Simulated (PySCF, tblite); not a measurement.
# C₅H₇BO₃S: geometry, infrared bands and NMR shifts

What infrared bands and NMR shifts should C₅H₇BO₃S (`Cc1c(B(O)O)csc1O`) show?

The runs use tblite 0.8.0 and PySCF 2.14.0, with density-fitted response routines of our own; the level of theory stands in each step. All values are computed, except where a source is named. Atoms count from 0, in the outputs and in this text.

## (1) The molecule as given

17 atoms, charge 0, multiplicity 1; geometry from: force field or distance geometry start.

Bonds of the start (Å): C0–C1 1.53, C1–C2 1.32, C2–B3 1.59, B3–O4 1.45, B3–O5 1.47, C2–C6 1.37, C6–S7 1.81, S7–C8 1.87, C8–O9 1.40, C8–C1 1.35, C0–H10 1.11, C0–H11 1.09, C0–H12 1.12, O4–H13 0.96, O5–H14 1.00, C6–H15 1.10, O9–H16 1.00.

## (2) Optimising the geometry with GFN2-xTB

What the job is given:

```
{"job": {"kind": "relax", "xc": "GFN2-xTB", "basis": "xTB"}, "charge": 0, "multiplicity": 1}
C      1.025700    -1.323900     0.336300
C      0.697400     0.108400    -0.102200
C     -0.543200     0.538100    -0.265100
B     -1.826400    -0.371900    -0.054200
O     -1.953700    -1.559600    -0.868400
O     -2.695800    -0.071100     1.086500
C     -0.685000     1.841600    -0.658600
S      0.935200     2.632000    -0.821600
C      1.697900     0.995700    -0.317000
O      3.080300     0.805900    -0.204800
H      0.702700    -1.478300     1.387300
H      2.086000    -1.512000     0.181200
H      0.471100    -2.006200    -0.364300
H     -2.027500    -2.404500    -0.413800
H     -2.821600     0.913600     1.226700
H     -1.642100     2.359700    -0.831600
H      3.492000     0.544500     0.673700
```

Launch:

```console
> OMP_NUM_THREADS=1 python probes_run.py task.json out
```

The driver reads the jobs from task.json and runs them one after another.

The program printed:

```text
step      E/eV     max force
  0    -842.47686    5.778
  1    -843.15661    2.117
  2    -843.38200    1.277
  3    -843.57063    1.377
  4    -843.66832    0.905
  5    -843.78648    0.912
  6    -843.85036    0.961
  7    -843.94149    0.787
  8    -843.98471    0.635
  9    -844.01921    0.409
 10    -844.04205    0.547
 11    -844.06222    0.502
 12    -844.07981    0.432
 13    -844.09070    0.214
 14    -844.09999    0.277
 15    -844.10937    0.280
 16    -844.12059    0.302
 17    -844.12912    0.247
 18    -844.13566    0.181
 19    -844.14066    0.241
 20    -844.14588    0.277
 21    -844.15077    0.161
 22    -844.15492    0.155
 23    -844.15857    0.179
 24    -844.16457    0.228
 25    -844.17087    0.226
 26    -844.17657    0.196
 27    -844.18117    0.165
 28    -844.18556    0.166
 29    -844.19005    0.219
 30    -844.19311    0.313
 31    -844.19719    0.208
 32    -844.20035    0.146
 33    -844.20467    0.138
 34    -844.20844    0.170
 35    -844.21220    0.121
 36    -844.21388    0.109
 37    -844.21472    0.137
 38    -844.21578    0.078
 39    -844.21669    0.053
 40    -844.21726    0.052
 41    -844.21782    0.063
 42    -844.21859    0.073
 43    -844.21954    0.076
 44    -844.22050    0.071
 45    -844.22121    0.066
 46    -844.22192    0.075
 47    -844.22285    0.068
 48    -844.22392    0.081
 49    -844.22501    0.087
 50    -844.22615    0.080
 51    -844.22751    0.101
 52    -844.22896    0.097
 53    -844.23010    0.070
 54    -844.23086    0.114
 55    -844.23162    0.099
 56    -844.23266    0.111
 57    -844.23434    0.098
 58    -844.23523    0.077
 59    -844.23606    0.064
 60    -844.23690    0.071
 61    -844.23801    0.083
 62    -844.23908    0.168
 63    -844.23996    0.118
 64    -844.24095    0.088
 65    -844.24211    0.077
 66    -844.24304    0.081
 67    -844.24425    0.077
 68    -844.24511    0.074
 69    -844.24602    0.067
 70    -844.24697    0.079
 71    -844.24784    0.075
 72    -844.24851    0.060
 73    -844.24899    0.053
 74    -844.24942    0.061
 75    -844.24986    0.043
 76    -844.25026    0.044
 77    -844.25061    0.056
 78    -844.25095    0.051
 79    -844.25145    0.049
 80    -844.25202    0.064
 81    -844.25256    0.063
 82    -844.25301    0.046
 83    -844.25348    0.052
 84    -844.25402    0.057
 85    -844.25465    0.061
 86    -844.25530    0.061
 87    -844.25598    0.092
 88    -844.25668    0.066
 89    -844.25749    0.062
 90    -844.25798    0.049
 91    -844.25851    0.060
 92    -844.25907    0.055
 93    -844.25980    0.082
 94    -844.26073    0.059
 95    -844.26166    0.071
 96    -844.26249    0.068
 97    -844.26311    0.071
 98    -844.26388    0.083
 99    -844.26449    0.072
100    -844.26497    0.048
101    -844.26528    0.045
102    -844.26614    0.059
103    -844.26688    0.050
104    -844.26737    0.064
105    -844.26755    0.070
106    -844.26785    0.039
107    -844.26807    0.042
108    -844.26839    0.054
109    -844.26868    0.054
110    -844.26903    0.054
111    -844.26953    0.050
112    -844.27012    0.048
113    -844.27044    0.077
114    -844.27070    0.083
115    -844.27107    0.034
116    -844.27127    0.030
117    -844.27146    0.028
118    -844.27161    0.024
119    -844.27177    0.028
120    -844.27188    0.020
121    -844.27196    0.017
122    -844.27201    0.018
123    -844.27206    0.018
124    -844.27214    0.021
125    -844.27223    0.023
126    -844.27230    0.020
127    -844.27234    0.013
128    -844.27236    0.011
129    -844.27238    0.010
130    -844.27240    0.012
131    -844.27243    0.013
132    -844.27245    0.011
133    -844.27246    0.011
134    -844.27248    0.010
135    -844.27249    0.012
136    -844.27250    0.010
```

Relaxation path: (not every step is listed)

```csv
step,energy from step 0 (eV),largest force (eV/Å)
0,0.0000,5.7781
1,-0.6798,2.1173
2,-0.9051,1.2774
3,-1.0938,1.3771
4,-1.1915,0.9054
5,-1.3096,0.9123
6,-1.3735,0.9610
7,-1.4646,0.7874
8,-1.5078,0.6347
20,-1.6690,0.2774
32,-1.7235,0.1458
44,-1.7436,0.0710
56,-1.7558,0.1106
68,-1.7682,0.0743
80,-1.7752,0.0641
92,-1.7822,0.0549
104,-1.7905,0.0638
116,-1.7944,0.0304
128,-1.7955,0.0108
131,-1.7956,0.0131
132,-1.7956,0.0114
133,-1.7956,0.0112
134,-1.7956,0.0105
135,-1.7956,0.0117
136,-1.7956,0.0097
```

Distances of close pairs at the start and the end, largest changes first:

```
  bond  before (Å)  after (Å)  change (Å)
 S7–C8       1.875      1.729      -0.146
 C1–C2       1.323      1.433      +0.110
 B3–O5       1.465      1.363      -0.103
 B3–O4       1.446      1.353      -0.093
 C6–S7       1.810      1.723      -0.087
O5–H14       1.003      0.955      -0.048
 C8–O9       1.400      1.357      -0.043
C0–H12       1.124      1.084      -0.041
```

The final coordinates are the input of the step that follows.

## (3) Harmonic vibrations with GFN2-xTB

What the job is given:

```
{"job": {"kind": "ir", "xc": "GFN2-xTB", "basis": "xTB"}, "charge": 0, "multiplicity": 1}
C      1.278030    -1.338498     0.236619
C      0.806079     0.065268     0.007872
C     -0.561035     0.476447    -0.111019
B     -1.836910    -0.442674    -0.020965
O     -1.725976    -1.790845    -0.022409
O     -3.098128     0.067180     0.060472
C     -0.650312     1.824499    -0.312801
S      0.873916     2.625731    -0.365342
C      1.669736     1.113479    -0.102574
O      3.024735     1.098218    -0.032082
H      1.693933    -1.450511     1.239410
H      2.043676    -1.615598    -0.489982
H      0.439955    -2.017448     0.132846
H     -2.574150    -2.233325     0.036025
H     -3.177049     1.018386     0.071749
H     -1.530671     2.421005    -0.454810
H      3.317175     0.190716     0.117081
```

The program printed:

```text
mode    cm-1     km/mol
  1      14.6      3.00
  2      95.2      0.04
  3      98.3      0.43
  4     160.4      5.42
  5     200.6      0.02
  6     271.7     58.69
  7     279.3     24.64
  8     293.5     43.29
  9     304.1      2.75
 10     323.0      4.14
 11     425.3     20.27
 12     453.2      7.26
 13     497.1      8.20
 14     523.7      4.04
 15     526.6     24.67
 16     541.4     89.69
 17     622.8    120.96
 18     641.8    187.81
 19     665.5      2.43
 20     716.7     11.21
 21     803.1      0.83
 22     862.7     34.35
 23     942.9     84.56
 24     961.5    155.19
 25     993.3    207.37
 26    1028.9     35.09
 27    1041.9      4.25
 28    1134.5     42.33
 29    1193.0     80.70
 30    1225.8    258.87
 31    1245.7    282.66
 32    1279.6    335.34
 33    1391.9     11.58
 34    1404.9      6.84
 35    1469.2    273.75
 36    1483.1      5.02
 37    1486.4     12.28
 38    1582.3    101.50
 39    2977.9     38.61
 40    2988.6     33.26
 41    3100.1      0.70
 42    3142.3     11.25
 43    3506.2     30.23
 44    3607.6     18.46
 45    3666.3     10.48
```

The strongest bands and the atoms that carry them (share of the mass-weighted mode):

| cm⁻¹ | km/mol | atoms |
| --- | --- | --- |
| 623 | 121.0 | H13 59 %, C2 21 % |
| 642 | 187.8 | B3 35 %, C2 26 %, H13 15 % |
| 962 | 155.2 | H13 53 %, O5 17 %, O4 12 % |
| 993 | 207.4 | C8 22 %, C2 13 % |
| 1226 | 258.9 | B3 31 %, H16 23 %, C8 18 % |
| 1246 | 282.7 | B3 30 %, C8 23 %, H16 17 % |
| 1280 | 335.3 | B3 64 %, O4 17 % |
| 1469 | 273.8 | C2 48 %, C6 37 % |

## (4) Shielding tensors: PBE0/pcSseg-1

Same as in step 3 but for these lines:

```diff
@@ -1,2 +1,2 @@
-{"job": {"kind": "ir", "xc": "GFN2-xTB", "basis": "xTB"}, "charge": 0, "multiplicity": 1}
+{"job": {"kind": "nmr", "xc": "PBE0", "basis": "pcSseg-1"}, "charge": 0, "multiplicity": 1}
 C      1.278030    -1.338498     0.236619
```

With the program's defaults for keys left out, this is: GIAO PBE0/pcSseg-1 NMR shielding, non-relativistic, gas phase.

The program printed:

```text
coarse grid: 15744 points
cycle   1  E = -842.5819047518  dE =  1.918e+00  |g| = 1.014e+00  |ddm| = 4.121e+00
cycle   2  E = -842.4111766034  dE =  1.707e-01  |g| = 1.398e+00  |ddm| = 1.910e+00
cycle   3  E = -842.7701865199  dE = -3.590e-01  |g| = 1.121e-01  |ddm| = 1.248e+00
cycle   4  E = -842.7724295878  dE = -2.243e-03  |g| = 6.327e-02  |ddm| = 1.659e-01
cycle   5  E = -842.7733344452  dE = -9.049e-04  |g| = 1.950e-02  |ddm| = 7.186e-02
cycle   6  E = -842.7734229998  dE = -8.855e-05  |g| = 4.915e-03  |ddm| = 2.505e-02
cycle   7  E = -842.7734286149  dE = -5.615e-06  |g| = 1.728e-03  |ddm| = 7.481e-03
final grid: 150224 points
cycle   8  E = -842.8631177114  dE = -3.746e-05  |g| = 1.358e-02  |ddm| = 3.824e-02
cycle   9  E = -842.8630534805  dE =  6.423e-05  |g| = 2.145e-02  |ddm| = 3.455e-02
cycle  10  E = -842.8631569735  dE = -1.035e-04  |g| = 2.256e-03  |ddm| = 2.371e-02
cycle  11  E = -842.8631581715  dE = -1.198e-06  |g| = 4.290e-04  |ddm| = 2.479e-03
cycle  12  E = -842.8631582098  dE = -3.839e-08  |g| = 1.455e-04  |ddm| = 5.304e-04
cycle  13  E = -842.8631582147  dE = -4.813e-09  |g| = 3.861e-05  |ddm| = 1.649e-04
cycle  14  E = -842.8631582150  dE = -3.201e-10  |g| = 1.624e-05  |ddm| = 5.287e-05
converged SCF energy = -842.8631582150

GIAO shielding tensors (ppm)
atom      isotropic    diamagn.    paramagn.     s11        s22        s33       span
  0 C      177.078     246.554     -69.476    161.665    179.352    190.217     28.552
  1 C       66.977     262.361    -195.384      5.229     55.746    139.956    134.726
  2 C       50.396     253.071    -202.675    -26.340     25.122    152.407    178.748
  3 B       76.471     195.573    -119.101     65.194     72.860     91.361     26.167
  4 O      224.500     387.717    -163.217    136.605    256.061    280.833    144.228
  5 O      224.468     386.294    -161.826    118.639    268.269    286.497    167.858
  6 C       62.033     262.020    -199.987    -34.656     79.658    141.097    175.753
  7 S      306.057    1056.509    -750.452    183.583    335.126    399.463    215.880
  8 C       18.348     259.981    -241.632    -48.911     29.533     74.422    123.333
  9 O      228.122     386.548    -158.425    175.187    221.935    287.244    112.057
 10 H       29.848      29.837       0.011     25.426     27.261     36.858     11.433
 11 H       29.948      30.184      -0.236     24.977     28.565     36.300     11.323
 12 H       27.369      30.115      -2.746     19.123     27.681     35.302     16.179
 13 H       27.416      29.504      -2.088     20.880     23.810     37.559     16.679
 14 H       27.170      32.503      -5.333     19.236     26.071     36.203     16.967
 15 H       25.309      33.588      -8.279     21.571     26.658     27.698      6.126
 16 H       27.197      33.182      -5.985     17.579     27.640     36.372     18.793
```

It took 75 s on 1 thread of Arm Neoverse N1, shared host; peak memory 0.94 GiB.

Shifts follow as δ = σ(reference) − σ, with reference shieldings (ppm) from runs at the same level and on the same kind of geometry: 1H TMS 31.72, 13C TMS 186.9, 17O H2O 336.1, 11B BF3·OEt2 100.1, 33S CS2 504. The references are single molecules in the gas phase, so shifts against H2O, NH3, PH3, H3PO4 or CFCl3 are not on the usual liquid scales and can be off by tens of ppm. Atoms listed in one row are averaged.

```csv
atoms,environment,σ (ppm),δ (ppm),δ scaled to CDCl3
C8,aromatic carbon bearing oxygen,18.3,168.6,158.2
C2,substituted aromatic carbon,50.4,136.5,131.3
C6,aromatic CH next to the ring sulfur,62.0,124.9,115.6
C1,substituted aromatic carbon,67.0,119.9,115.2
C0,methyl carbon on an aromatic ring,177.1,9.8,7.7
H15,hydrogen on an aromatic CH next to the ring sulfur,25.31,6.41,6.15
H16,hydrogen on a phenol-type oxygen,27.20,4.52,–
"H13, H14",hydrogen on an oxygen bonded to B,27.29,4.42,–
"H10, H11, H12",hydrogen on a methyl carbon on an aromatic ring,29.05,2.66,2.62
B3,"boron bonded to C, 2 O",76.5,23.6,–
"O4, O5","oxygen bonded to B, H",224.5,111.6,–
O9,phenol-type oxygen,228.1,108.0,–
S7,aromatic ring sulfur,306,198,–
```

The scaled column applies a straight-line fit of computed shieldings to shifts measured in CDCl3, with any fitted terms for Cl, Br or S neighbours (root-mean-square error 0.16 ppm for H, 1.9 ppm for C).

The run also stored atomic charges by several schemes (e):

| atoms | Mulliken | IAO | Hirshfeld | ESP fit |
| --- | --- | --- | --- | --- |
| C0 | -0.17 | -0.44 | -0.13 | -0.49 |
| C1 | -0.33 | -0.08 | -0.05 | 0.23 |
| C2 | -0.14 | -0.18 | -0.11 | -0.33 |
| B3 | 0.62 | 0.49 | 0.24 | 0.78 |
| O4, O5 | -0.42 | -0.55 | -0.25 | -0.71 |
| C6 | -0.33 | -0.32 | -0.10 | -0.43 |
| S7 | 0.28 | 0.33 | 0.09 | 0.10 |
| C8 | 0.04 | 0.05 | 0.04 | 0.03 |
| O9 | -0.37 | -0.47 | -0.19 | -0.43 |

Mayer bond orders: C0–C1 1.07, C1–C2 1.23, C2–B3 0.88, B3–O4 1.22, B3–O5 1.20, C2–C6 1.54, C6–S7 1.16, S7–C8 1.15, C8–O9 1.08, C8–C1 1.51.

Ring of atoms C1, C2, C6, S7, C8: NICS(0) -11.6, NICS(1) -9.9, NICS(1)zz -21.1 ppm (means of both faces).

## (5) Summary of results

| quantity | value |
| --- | --- |
| strongest single infrared mode (GFN2-xTB) | 1280 cm⁻¹, 335 km/mol |
| zero-point energy (GFN2-xTB) | 74.6 kcal/mol |
| 13C shifts against TMS (PBE0/pcSseg-1) | 168.6, 136.5, 124.9, 119.9, 9.8 ppm |
| 1H shifts against TMS (PBE0/pcSseg-1, means over atoms taken as alike) | 6.41, 4.52, 4.42, 2.66 ppm |
| 11B shifts against BF3·OEt2 (PBE0/pcSseg-1) | 23.6 ppm |
| 17O shifts against H2O (PBE0/pcSseg-1, means over atoms taken as alike) | 111.6, 108.0 ppm |
| 33S shifts against CS2 (PBE0/pcSseg-1) | 198 ppm |

What this shows: Over 136 steps the energy fell by 1.796 eV; of the close pairs, S7–C8 changed most, 1.875 to 1.729 Å. All 45 modes are real, so the xTB geometry is a minimum. The strongest single mode, at 1280 cm⁻¹, moves mainly B3. Unscaled tight-binding wavenumbers are off by several per cent, some by more. Its intensities can rank the bands wrongly. At PBE0/pcSseg-1: The largest span, 216 ppm, is at S7, where the paramagnetic term is -750 ppm. NICS(1)zz of -21 ppm above the planar ring from C1 marks a diatropic (aromatic) ring current.
